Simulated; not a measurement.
# C2H8CuO3P: relaxing the atoms, batch in weak fields and harmonic vibrations

The task, for C2H8CuO3P: 3 runs in a chain (relaxing the atoms, batch in weak fields and harmonic vibrations).

Computed with an electronic-structure code (DFT PBE, Gaussian basis def2-tzvp, unless a step's input says otherwise).

## 1. Starting point

Bond lengths: C1–O2 1.278 Å, C1–O3 1.278 Å, C1–C4 1.509 Å, C4–H5 1.097 Å, C4–H6 1.095 Å, C4–H7 1.100 Å, O2–Cu8 2.074 Å, Cu8–P9 2.124 Å, P9–H10 1.424 Å, P9–H11 1.424 Å, P9–H12 1.422 Å, Cu8–O13 2.120 Å, O13–H14 0.980 Å, O13–H15 0.970 Å. Angles (14 of 22 angles, heavy atoms first): C1–O2–Cu8 125.5°, O2–C1–O3 120.5°, O2–C1–C4 119.5°, O3–C1–C4 120.0°, O2–Cu8–P9 147.9°, O2–Cu8–O13 77.3°, P9–Cu8–O13 118.7°, C1–C4–H5 110.2°, C1–C4–H6 111.0°, C1–C4–H7 108.7°, Cu8–P9–H10 120.8°, Cu8–P9–H11 121.4°, Cu8–P9–H12 118.3°, Cu8–O13–H14 81.8°.

As a file:

```xyz
15

C     0.8868    0.0024   -1.0687
O     2.0219    0.0287   -0.4813
O    -0.1938   -0.0582   -0.3898
C     0.8285    0.0656   -2.5755
H     1.6249   -0.5502   -3.0120
H    -0.1528   -0.2527   -2.9440
H     1.0051    1.1043   -2.8928
Cu    2.3168   -0.0181    1.5709
P     3.6890   -0.0061    3.1921
H     3.4255   -0.7524    4.3759
H     5.0390   -0.4291    3.0251
H     3.9730    1.2350    3.8263
O     1.0184    1.6396    1.3253
H     0.5785    1.0235    0.7029
H     0.8138    2.5877    1.3122
```

## 2. Relaxing the atoms: C2H8CuO3P

input.yaml

```yaml
relax:
  f_tol: 0.001
  max_steps: 200
crystal:
  periodic: [false, false, false]
  atoms:
    - { symbol: C, position_ang: [0.88682, 0.00241, -1.06872] }
    - { symbol: O, position_ang: [2.02185, 0.02866, -0.48129] }
    - { symbol: O, position_ang: [-0.19384, -0.05816, -0.38978] }
    - { symbol: C, position_ang: [0.82847, 0.06559, -2.57547] }
    - { symbol: H, position_ang: [1.62488, -0.55018, -3.012] }
    - { symbol: H, position_ang: [-0.15276, -0.2527, -2.94405] }
    - { symbol: H, position_ang: [1.00512, 1.10434, -2.89277] }
    - { symbol: Cu, position_ang: [2.31683, -0.01809, 1.57094] }
    - { symbol: P, position_ang: [3.68903, -0.00613, 3.19206] }
    - { symbol: H, position_ang: [3.42546, -0.75239, 4.37589] }
    - { symbol: H, position_ang: [5.03897, -0.42912, 3.02514] }
    - { symbol: H, position_ang: [3.97302, 1.23505, 3.82631] }
    - { symbol: O, position_ang: [1.01837, 1.63964, 1.32531] }
    - { symbol: H, position_ang: [0.57849, 1.02355, 0.70294] }
    - { symbol: H, position_ang: [0.81384, 2.58774, 1.3122] }
basis:
  gaussian: { orbitals: def2-tzvp }
hamiltonian:
  xc: pbe
```

The run is started by

```
dft run input.yaml --threads 8 --pin off --max-ram 10240MiB --backend cpu --events-out ev --progress --plain --runs-dir out
```

The program printed:

```text
Warning: RAYON_NUM_THREADS=8 ignored (pool sized by the plan → 8); use --threads N
The last accepted step is kept in <dir> (removed where the run ends without a failure and the disk answers)
Engine: dft, x86_64-unknown-linux-gnu
Functional definition: PBE
  parameter kappa = 0.804
  parameter beta = 0.06672455060314922
  exchange = pbe_x(kappa = kappa, mu = beta*pi^2/3)
  correlation = pbe_c(beta = beta)
1888 factors; their error is unknown
mean field evaluation 1: about -62242.4075 eV, gradient 1.0e2 eV
mean field evaluation 2: about -61925.7070 eV, gradient 4.2e2 eV
mean field evaluation 4: about -62258.2671 eV, gradient 5.1e1 eV
mean field evaluation 8: about -62260.5567 eV, gradient 1.4e0 eV
mean field evaluation 16: about -62260.5040 eV, gradient 1.0e-2 eV
mean field -62260.50403365 eV, -2288.0313215512 hartree, gradient 2.3e-5 eV, S^2 0.000000; 0 other end points of the search recorded, 0 dependent functions left out
the calculation of the forces begins
reference -62260.50409731 eV, -2288.0313238909 hartree; 44, 44 occupied and 241, 241 virtual orbitals, 1888 factors
relax step   1: F+E_penalty+E_count = -62260.50403365 eV  Δ(F+E_penalty+E_count) = +0.000e0 eV  max|allowed force component| = 1.694e0 eV/Å  Δτ_max = 0.0000 Å  (36 SCF iters, accepted)
[... from here on, the SCF cycles and remarks between the steps are left out ...]
relax step   2: F+E_penalty+E_count = -62260.94054417 eV  Δ(F+E_penalty+E_count) = -4.365e-1 eV  max|allowed force component| = 1.186e0 eV/Å  Δτ_max = 0.1919 Å  (42 SCF iters, accepted)
relax step   3: F+E_penalty+E_count = -62261.13023139 eV  Δ(F+E_penalty+E_count) = -1.897e-1 eV  max|allowed force component| = 1.079e0 eV/Å  Δτ_max = 0.1961 Å  (43 SCF iters, accepted)
relax step   4: F+E_penalty+E_count = -62261.22984095 eV  Δ(F+E_penalty+E_count) = -9.961e-2 eV  max|allowed force component| = 9.135e-1 eV/Å  Δτ_max = 0.1267 Å  (37 SCF iters, accepted)
relax step   5: F+E_penalty+E_count = -62261.34794881 eV  Δ(F+E_penalty+E_count) = -1.181e-1 eV  max|allowed force component| = 4.019e-1 eV/Å  Δτ_max = 0.2000 Å  (36 SCF iters, accepted)
relax step   6: F+E_penalty+E_count = -62261.38980232 eV  Δ(F+E_penalty+E_count) = -4.185e-2 eV  max|allowed force component| = 5.447e-1 eV/Å  Δτ_max = 0.1757 Å  (35 SCF iters, accepted)
relax step   7: F+E_penalty+E_count = -62261.39866938 eV  Δ(F+E_penalty+E_count) = -8.867e-3 eV  max|allowed force component| = 6.964e-1 eV/Å  Δτ_max = 0.1999 Å  (43 SCF iters, accepted)
relax step   8: F+E_penalty+E_count = -62261.42033277 eV  Δ(F+E_penalty+E_count) = -2.166e-2 eV  max|allowed force component| = 1.168e-1 eV/Å  Δτ_max = 0.0345 Å  (37 SCF iters, accepted)
relax step   9: F+E_penalty+E_count = -62261.43077498 eV  Δ(F+E_penalty+E_count) = -1.044e-2 eV  max|allowed force component| = 1.392e-1 eV/Å  Δτ_max = 0.0783 Å  (36 SCF iters, accepted)
relax step  10: F+E_penalty+E_count = -62261.42499452 eV  Δ(F+E_penalty+E_count) = +5.780e-3 eV  max|allowed force component| = 9.384e-1 eV/Å  Δτ_max = 0.1952 Å  (43 SCF iters, rejected (line search))
relax step  11: F+E_penalty+E_count = -62261.43922267 eV  Δ(F+E_penalty+E_count) = -8.448e-3 eV  max|allowed force component| = 1.143e-1 eV/Å  Δτ_max = 0.0976 Å  (35 SCF iters, accepted)
relax step  12: F+E_penalty+E_count = -62261.44326363 eV  Δ(F+E_penalty+E_count) = -4.041e-3 eV  max|allowed force component| = 2.910e-1 eV/Å  Δτ_max = 0.0975 Å  (36 SCF iters, accepted)
relax step  13: F+E_penalty+E_count = -62261.44738136 eV  Δ(F+E_penalty+E_count) = -4.118e-3 eV  max|allowed force component| = 7.760e-2 eV/Å  Δτ_max = 0.0830 Å  (36 SCF iters, accepted)
relax step  14: F+E_penalty+E_count = -62261.44983986 eV  Δ(F+E_penalty+E_count) = -2.458e-3 eV  max|allowed force component| = 1.092e-1 eV/Å  Δτ_max = 0.0478 Å  (36 SCF iters, accepted)
relax step  15: F+E_penalty+E_count = -62261.44985970 eV  Δ(F+E_penalty+E_count) = -1.984e-5 eV  max|allowed force component| = 5.440e-2 eV/Å  Δτ_max = 0.0291 Å  (37 SCF iters, accepted)
relax step  16: F+E_penalty+E_count = -62261.45102357 eV  Δ(F+E_penalty+E_count) = -1.164e-3 eV  max|allowed force component| = 5.978e-2 eV/Å  Δτ_max = 0.0277 Å  (37 SCF iters, accepted)
relax step  17: F+E_penalty+E_count = -62261.45144675 eV  Δ(F+E_penalty+E_count) = -4.232e-4 eV  max|allowed force component| = 7.015e-2 eV/Å  Δτ_max = 0.0178 Å  (36 SCF iters, accepted)
relax step  18: F+E_penalty+E_count = -62261.45169186 eV  Δ(F+E_penalty+E_count) = -2.451e-4 eV  max|allowed force component| = 5.652e-3 eV/Å  Δτ_max = 0.0191 Å  (38 SCF iters, accepted)
relax step  19: F+E_penalty+E_count = -62261.45177670 eV  Δ(F+E_penalty+E_count) = -8.485e-5 eV  max|allowed force component| = 1.042e-2 eV/Å  Δτ_max = 0.0187 Å  (37 SCF iters, accepted)
relax step  20: F+E_penalty+E_count = -62261.45187657 eV  Δ(F+E_penalty+E_count) = -9.987e-5 eV  max|allowed force component| = 2.487e-2 eV/Å  Δτ_max = 0.0330 Å  (37 SCF iters, accepted)
relax step  21: F+E_penalty+E_count = -62261.45195499 eV  Δ(F+E_penalty+E_count) = -7.842e-5 eV  max|allowed force component| = 2.470e-2 eV/Å  Δτ_max = 0.0254 Å  (37 SCF iters, accepted)
relax step  22: F+E_penalty+E_count = -62261.45197412 eV  Δ(F+E_penalty+E_count) = -1.913e-5 eV  max|allowed force component| = 4.394e-2 eV/Å  Δτ_max = 0.0308 Å  (37 SCF iters, accepted)
relax step  23: F+E_penalty+E_count = -62261.45202663 eV  Δ(F+E_penalty+E_count) = -5.251e-5 eV  max|allowed force component| = 5.232e-2 eV/Å  Δτ_max = 0.0186 Å  (37 SCF iters, accepted)
relax step  24: F+E_penalty+E_count = -62261.45221336 eV  Δ(F+E_penalty+E_count) = -1.867e-4 eV  max|allowed force component| = 3.501e-2 eV/Å  Δτ_max = 0.0050 Å  (38 SCF iters, accepted)
relax step  25: F+E_penalty+E_count = -62261.45233892 eV  Δ(F+E_penalty+E_count) = -1.256e-4 eV  max|allowed force component| = 1.769e-2 eV/Å  Δτ_max = 0.0073 Å  (38 SCF iters, accepted)
relax step  26: F+E_penalty+E_count = -62261.45248536 eV  Δ(F+E_penalty+E_count) = -1.464e-4 eV  max|allowed force component| = 2.034e-2 eV/Å  Δτ_max = 0.0210 Å  (37 SCF iters, accepted)
relax step  27: F+E_penalty+E_count = -62261.45260720 eV  Δ(F+E_penalty+E_count) = -1.218e-4 eV  max|allowed force component| = 4.109e-2 eV/Å  Δτ_max = 0.0718 Å  (36 SCF iters, accepted)
relax step  28: F+E_penalty+E_count = -62261.45280589 eV  Δ(F+E_penalty+E_count) = -1.987e-4 eV  max|allowed force component| = 1.895e-2 eV/Å  Δτ_max = 0.0107 Å  (38 SCF iters, accepted)
relax step  29: F+E_penalty+E_count = -62261.45294950 eV  Δ(F+E_penalty+E_count) = -1.436e-4 eV  max|allowed force component| = 1.219e-2 eV/Å  Δτ_max = 0.0225 Å  (37 SCF iters, accepted)
relax step  30: F+E_penalty+E_count = -62261.45311399 eV  Δ(F+E_penalty+E_count) = -1.645e-4 eV  max|allowed force component| = 4.652e-2 eV/Å  Δτ_max = 0.0687 Å  (35 SCF iters, accepted)
relax step  31: F+E_penalty+E_count = -62261.45321177 eV  Δ(F+E_penalty+E_count) = -9.778e-5 eV  max|allowed force component| = 5.482e-2 eV/Å  Δτ_max = 0.0056 Å  (38 SCF iters, accepted)
relax step  32: F+E_penalty+E_count = -62261.45345576 eV  Δ(F+E_penalty+E_count) = -2.440e-4 eV  max|allowed force component| = 1.542e-2 eV/Å  Δτ_max = 0.0169 Å  (38 SCF iters, accepted)
relax step  33: F+E_penalty+E_count = -62261.45356181 eV  Δ(F+E_penalty+E_count) = -1.060e-4 eV  max|allowed force component| = 1.453e-2 eV/Å  Δτ_max = 0.0224 Å  (36 SCF iters, accepted)
relax step  34: F+E_penalty+E_count = -62261.45362479 eV  Δ(F+E_penalty+E_count) = -6.298e-5 eV  max|allowed force component| = 4.566e-2 eV/Å  Δτ_max = 0.0424 Å  (36 SCF iters, accepted)
relax step  35: F+E_penalty+E_count = -62261.45373596 eV  Δ(F+E_penalty+E_count) = -1.112e-4 eV  max|allowed force component| = 2.302e-2 eV/Å  Δτ_max = 0.0044 Å  (39 SCF iters, accepted)
relax step  36: F+E_penalty+E_count = -62261.45386333 eV  Δ(F+E_penalty+E_count) = -1.274e-4 eV  max|allowed force component| = 4.017e-3 eV/Å  Δτ_max = 0.0135 Å  (38 SCF iters, accepted)
relax step  37: F+E_penalty+E_count = -62261.45398514 eV  Δ(F+E_penalty+E_count) = -1.218e-4 eV  max|allowed force component| = 1.377e-2 eV/Å  Δτ_max = 0.0358 Å  (36 SCF iters, accepted)
relax step  38: F+E_penalty+E_count = -62261.44905990 eV  Δ(F+E_penalty+E_count) = +4.925e-3 eV  max|allowed force component| = 2.824e-1 eV/Å  Δτ_max = 0.1429 Å  (36 SCF iters, rejected (line search))
relax step  39: F+E_penalty+E_count = -62261.44343931 eV  Δ(F+E_penalty+E_count) = +1.055e-2 eV  max|allowed force component| = 4.958e-1 eV/Å  Δτ_max = 0.0317 Å  (34 SCF iters, rejected (line search))
relax step  40: F+E_penalty+E_count = -62261.45397398 eV  Δ(F+E_penalty+E_count) = +1.117e-5 eV  max|allowed force component| = 2.783e-2 eV/Å  Δτ_max = 0.0158 Å  (38 SCF iters, rejected (line search))
relax step  41: F+E_penalty+E_count = -62261.45403396 eV  Δ(F+E_penalty+E_count) = -4.882e-5 eV  max|allowed force component| = 1.152e-2 eV/Å  Δτ_max = 0.0079 Å  (38 SCF iters, accepted)
relax step  42: F+E_penalty+E_count = -62261.45408622 eV  Δ(F+E_penalty+E_count) = -5.226e-5 eV  max|allowed force component| = 2.451e-2 eV/Å  Δτ_max = 0.0176 Å  (37 SCF iters, accepted)
relax step  43: F+E_penalty+E_count = -62261.45413978 eV  Δ(F+E_penalty+E_count) = -5.356e-5 eV  max|allowed force component| = 3.526e-2 eV/Å  Δτ_max = 0.0532 Å  (36 SCF iters, accepted)
relax step  44: F+E_penalty+E_count = -62261.45421061 eV  Δ(F+E_penalty+E_count) = -7.083e-5 eV  max|allowed force component| = 1.400e-2 eV/Å  Δτ_max = 0.0121 Å  (38 SCF iters, accepted)
relax step  45: F+E_penalty+E_count = -62261.45426140 eV  Δ(F+E_penalty+E_count) = -5.079e-5 eV  max|allowed force component| = 1.039e-2 eV/Å  Δτ_max = 0.0121 Å  (37 SCF iters, accepted)
relax step  46: F+E_penalty+E_count = -62261.45371823 eV  Δ(F+E_penalty+E_count) = +5.432e-4 eV  max|allowed force component| = 1.128e-1 eV/Å  Δτ_max = 0.0925 Å  (35 SCF iters, rejected (line search))
relax step  47: F+E_penalty+E_count = -62261.45436641 eV  Δ(F+E_penalty+E_count) = -1.050e-4 eV  max|allowed force component| = 1.979e-2 eV/Å  Δτ_max = 0.0441 Å  (36 SCF iters, accepted)
relax step  48: F+E_penalty+E_count = -62261.45438653 eV  Δ(F+E_penalty+E_count) = -2.012e-5 eV  max|allowed force component| = 2.124e-2 eV/Å  Δτ_max = 0.0108 Å  (37 SCF iters, accepted)
relax step  49: F+E_penalty+E_count = -62261.45441399 eV  Δ(F+E_penalty+E_count) = -2.746e-5 eV  max|allowed force component| = 2.621e-2 eV/Å  Δτ_max = 0.0181 Å  (37 SCF iters, accepted)
relax step  50: F+E_penalty+E_count = -62261.45444060 eV  Δ(F+E_penalty+E_count) = -2.661e-5 eV  max|allowed force component| = 1.654e-2 eV/Å  Δτ_max = 0.0022 Å  (39 SCF iters, accepted)
relax step  51: F+E_penalty+E_count = -62261.45448304 eV  Δ(F+E_penalty+E_count) = -4.243e-5 eV  max|allowed force component| = 8.720e-3 eV/Å  Δτ_max = 0.0129 Å  (37 SCF iters, accepted)
relax step  52: F+E_penalty+E_count = -62261.45452347 eV  Δ(F+E_penalty+E_count) = -4.044e-5 eV  max|allowed force component| = 1.075e-2 eV/Å  Δτ_max = 0.0245 Å  (36 SCF iters, accepted)
relax step  53: F+E_penalty+E_count = -62261.45442587 eV  Δ(F+E_penalty+E_count) = +9.760e-5 eV  max|allowed force component| = 5.182e-2 eV/Å  Δτ_max = 0.0572 Å  (36 SCF iters, rejected (line search))
relax step  54: F+E_penalty+E_count = -62261.45455970 eV  Δ(F+E_penalty+E_count) = -3.623e-5 eV  max|allowed force component| = 1.139e-2 eV/Å  Δτ_max = 0.0279 Å  (36 SCF iters, accepted)
relax step  55: F+E_penalty+E_count = -62261.45443607 eV  Δ(F+E_penalty+E_count) = +1.236e-4 eV  max|allowed force component| = 5.380e-2 eV/Å  Δτ_max = 0.0276 Å  (37 SCF iters, rejected (line search))
relax step  56: F+E_penalty+E_count = -62261.45458070 eV  Δ(F+E_penalty+E_count) = -2.099e-5 eV  max|allowed force component| = 9.052e-3 eV/Å  Δτ_max = 0.0115 Å  (38 SCF iters, accepted)
relax step  57: F+E_penalty+E_count = -62261.45459655 eV  Δ(F+E_penalty+E_count) = -1.585e-5 eV  max|allowed force component| = 1.208e-2 eV/Å  Δτ_max = 0.0128 Å  (38 SCF iters, accepted)
relax step  58: F+E_penalty+E_count = -62261.45460752 eV  Δ(F+E_penalty+E_count) = -1.097e-5 eV  max|allowed force component| = 1.271e-2 eV/Å  Δτ_max = 0.0085 Å  (38 SCF iters, accepted)
relax step  59: F+E_penalty+E_count = -62261.45461978 eV  Δ(F+E_penalty+E_count) = -1.226e-5 eV  max|allowed force component| = 9.157e-3 eV/Å  Δτ_max = 0.0104 Å  (38 SCF iters, accepted)
relax step  60: F+E_penalty+E_count = -62261.45462273 eV  Δ(F+E_penalty+E_count) = -2.948e-6 eV  max|allowed force component| = 9.660e-3 eV/Å  Δτ_max = 0.0084 Å  (38 SCF iters, accepted)
relax step  61: F+E_penalty+E_count = -62261.45462751 eV  Δ(F+E_penalty+E_count) = -4.778e-6 eV  max|allowed force component| = 4.280e-3 eV/Å  Δτ_max = 0.0052 Å  (38 SCF iters, accepted)
relax step  62: F+E_penalty+E_count = -62261.45463001 eV  Δ(F+E_penalty+E_count) = -2.504e-6 eV  max|allowed force component| = 2.230e-3 eV/Å  Δτ_max = 0.0016 Å  (39 SCF iters, accepted)
relax step  63: F+E_penalty+E_count = -62261.45463175 eV  Δ(F+E_penalty+E_count) = -1.735e-6 eV  max|allowed force component| = 1.572e-3 eV/Å  Δτ_max = 0.0019 Å  (39 SCF iters, accepted)
relax step  64: F+E_penalty+E_count = -62261.45463438 eV  Δ(F+E_penalty+E_count) = -2.635e-6 eV  max|allowed force component| = 1.899e-3 eV/Å  Δτ_max = 0.0080 Å  (38 SCF iters, accepted)
relax step  65: F+E_penalty+E_count = -62261.45463545 eV  Δ(F+E_penalty+E_count) = -1.074e-6 eV  max|allowed force component| = 2.238e-3 eV/Å  Δτ_max = 0.0060 Å  (38 SCF iters, accepted)
relax step  66: F+E_penalty+E_count = -62261.45463634 eV  Δ(F+E_penalty+E_count) = -8.808e-7 eV  max|allowed force component| = 1.961e-3 eV/Å  Δτ_max = 0.0043 Å  (39 SCF iters, accepted)
relax step  67: F+E_penalty+E_count = -62261.45463690 eV  Δ(F+E_penalty+E_count) = -5.652e-7 eV  max|allowed force component| = 1.728e-3 eV/Å  Δτ_max = 0.0023 Å  (39 SCF iters, accepted)
relax step  68: F+E_penalty+E_count = -62261.45463523 eV  Δ(F+E_penalty+E_count) = +1.673e-6 eV  max|allowed force component| = 7.375e-3 eV/Å  Δτ_max = 0.0030 Å  (39 SCF iters, rejected (line search))
relax step  69: F+E_penalty+E_count = -62261.45463728 eV  Δ(F+E_penalty+E_count) = -3.804e-7 eV  max|allowed force component| = 4.947e-4 eV/Å  Δτ_max = 0.0015 Å  (39 SCF iters, accepted)
1888 factors; their error is unknown
mean field evaluation 512: about -62243.9398 eV, gradient 1.0e2 eV
mean field -62261.45463728 eV, -2288.0662555904 hartree, gradient 1.3e-5 eV, S^2 0.000000; 1 other end points of the search recorded, 0 dependent functions left out
the calculation of the forces begins
reference -62261.45470005 eV, -2288.0662578969 hartree; 44, 44 occupied and 241, 241 virtual orbitals, 1888 factors
Total energy: -62261.45470005 eV, -2288.0662578969 hartree
Atom 0 at     0.983605     0.286982    -1.079518 Å, force     0.000302    -0.000240     0.000077 eV/Å
Atom 1 at     1.985715    -0.084846    -0.366282 Å, force    -0.000471     0.000179    -0.000269 eV/Å
Atom 2 at     0.015699     0.995953    -0.681855 Å, force     0.000235     0.000025    -0.000035 eV/Å
Atom 3 at     0.989587    -0.188995    -2.519792 Å, force     0.000317    -0.000132    -0.000262 eV/Å
Atom 4 at     0.945269    -1.287489    -2.538678 Å, force     0.000018     0.000472     0.000046 eV/Å
Atom 5 at     0.138249     0.222998    -3.071878 Å, force     0.000240    -0.000173     0.000202 eV/Å
Atom 6 at     1.931973     0.102751    -3.003669 Å, force    -0.000495    -0.000114     0.000350 eV/Å
Atom 7 at     2.223586     0.445811     1.511649 Å, force     0.000018     0.000043     0.000294 eV/Å
Atom 8 at     3.767175     0.115282     2.951987 Å, force     0.000157    -0.000054    -0.000167 eV/Å
Atom 9 at     3.807532    -1.141553     3.618850 Å, force     0.000018     0.000060    -0.000091 eV/Å
Atom 10 at     5.138775     0.142204     2.569466 Å, force    -0.000249     0.000034     0.000012 eV/Å
Atom 11 at     3.918612     0.918195     4.120863 Å, force    -0.000001    -0.000068    -0.000043 eV/Å
Atom 12 at     0.424431     1.412379     1.751702 Å, force     0.000097    -0.000155     0.000172 eV/Å
Atom 13 at     0.151539     1.324262     0.728123 Å, force    -0.000212     0.000123    -0.000100 eV/Å
Atom 14 at     0.452804     2.356277     1.975743 Å, force     0.000027     0.000001    -0.000187 eV/Å
Dipole moment:     0.708079     0.108293     0.644145 e Å
```

Run time: 2.9 min. Hardware: 8 threads of Intel Xeon Platinum 8488C (Sapphire Rapids), shared host; peak memory 0.56 GiB.

The steps of the relaxation:

| step | E - E(step 1) (eV) | largest force component (eV/Å) |
| --- | --- | --- |
| 1 | 0.0000 | 1.6945 |
| 2 | -0.4365 | 1.1862 |
| 3 | -0.6262 | 1.0792 |
| 4 | -0.7258 | 0.9135 |
| 5 | -0.8439 | 0.4019 |
| 6 | -0.8858 | 0.5447 |
| 7 | -0.8946 | 0.6964 |
| 8 | -0.9163 | 0.1168 |
| 9 | -0.9267 | 0.1392 |
| 10 | -0.9210 | 0.9384 |
| 11 | -0.9352 | 0.1143 |
| 12 | -0.9392 | 0.2910 |
| 13 | -0.9433 | 0.0776 |
| 14 | -0.9458 | 0.1092 |
| 15 | -0.9458 | 0.0544 |
| 16 | -0.9470 | 0.0598 |
| 17 | -0.9474 | 0.0702 |
| 18 | -0.9477 | 0.0057 |
| 19 | -0.9477 | 0.0104 |
| 20 | -0.9478 | 0.0249 |
| 21 | -0.9479 | 0.0247 |
| 22 | -0.9479 | 0.0439 |
| 23 | -0.9480 | 0.0523 |
| 24 | -0.9482 | 0.0350 |
| 25 | -0.9483 | 0.0177 |
| 26 | -0.9485 | 0.0203 |
| 27 | -0.9486 | 0.0411 |
| 28 | -0.9488 | 0.0189 |
| 29 | -0.9489 | 0.0122 |
| 30 | -0.9491 | 0.0465 |
| 31 | -0.9492 | 0.0548 |
| 32 | -0.9494 | 0.0154 |
| 33 | -0.9495 | 0.0145 |
| 34 | -0.9496 | 0.0457 |
| 35 | -0.9497 | 0.0230 |
| 36 | -0.9498 | 0.0040 |
| 37 | -0.9500 | 0.0138 |
| 38 | -0.9450 | 0.2824 |
| 39 | -0.9394 | 0.4959 |
| 40 | -0.9499 | 0.0278 |
| 41 | -0.9500 | 0.0115 |
| 42 | -0.9501 | 0.0245 |
| 43 | -0.9501 | 0.0353 |
| 44 | -0.9502 | 0.0140 |
| 45 | -0.9502 | 0.0104 |
| 46 | -0.9497 | 0.1128 |
| 47 | -0.9503 | 0.0198 |
| 48 | -0.9504 | 0.0212 |
| 49 | -0.9504 | 0.0262 |
| 50 | -0.9504 | 0.0165 |
| 51 | -0.9504 | 0.0087 |
| 52 | -0.9505 | 0.0108 |
| 53 | -0.9504 | 0.0518 |
| 54 | -0.9505 | 0.0114 |
| 55 | -0.9504 | 0.0538 |
| 56 | -0.9505 | 0.0091 |
| 57 | -0.9506 | 0.0121 |
| 58 | -0.9506 | 0.0127 |
| 59 | -0.9506 | 0.0092 |
| 60 | -0.9506 | 0.0097 |
| 61 | -0.9506 | 0.0043 |
| 62 | -0.9506 | 0.0022 |
| 63 | -0.9506 | 0.0016 |
| 64 | -0.9506 | 0.0019 |
| 65 | -0.9506 | 0.0022 |
| 66 | -0.9506 | 0.0020 |
| 67 | -0.9506 | 0.0017 |
| 68 | -0.9506 | 0.0074 |
| 69 | -0.9506 | 0.0005 |

Step 1 is the start. Steps 10, 38, 39, 40, 46, 53, 55, 68 were tried and not accepted.

Before: Bond lengths: C1–O2 1.278 Å, C1–O3 1.278 Å, C1–C4 1.509 Å, C4–H5 1.097 Å, C4–H6 1.095 Å, C4–H7 1.100 Å, O2–Cu8 2.074 Å, Cu8–P9 2.124 Å, P9–H10 1.424 Å, P9–H11 1.424 Å, P9–H12 1.422 Å, Cu8–O13 2.120 Å, O13–H14 0.980 Å, O13–H15 0.970 Å. Angles (14 of 22 angles, heavy atoms first): C1–O2–Cu8 125.5°, O2–C1–O3 120.5°, O2–C1–C4 119.5°, O3–C1–C4 120.0°, O2–Cu8–P9 147.9°, O2–Cu8–O13 77.3°, P9–Cu8–O13 118.7°, C1–C4–H5 110.2°, C1–C4–H6 111.0°, C1–C4–H7 108.7°, Cu8–P9–H10 120.8°, Cu8–P9–H11 121.4°, Cu8–P9–H12 118.3°, Cu8–O13–H14 81.8°.

After: Bond lengths: C1–O2 1.285 Å, C1–O3 1.264 Å, C1–C4 1.517 Å, C4–H5 1.100 Å, C4–H6 1.095 Å, C4–H7 1.099 Å, O2–Cu8 1.966 Å, Cu8–P9 2.137 Å, P9–H10 1.423 Å, P9–H11 1.424 Å, P9–H12 1.426 Å, Cu8–O13 2.056 Å, O13–H14 1.063 Å, O13–H15 0.971 Å. Angles (14 of 22 angles, heavy atoms first): C1–O2–Cu8 123.1°, O2–C1–O3 125.8°, O2–C1–C4 115.7°, O3–C1–C4 118.5°, O2–Cu8–P9 133.6°, O2–Cu8–O13 97.6°, P9–Cu8–O13 128.8°, C1–C4–H5 109.2°, C1–C4–H6 110.9°, C1–C4–H7 109.8°, Cu8–P9–H10 118.2°, Cu8–P9–H11 120.8°, Cu8–P9–H12 122.8°, Cu8–O13–H14 94.2°.

(Continued in part 2 of 2.)
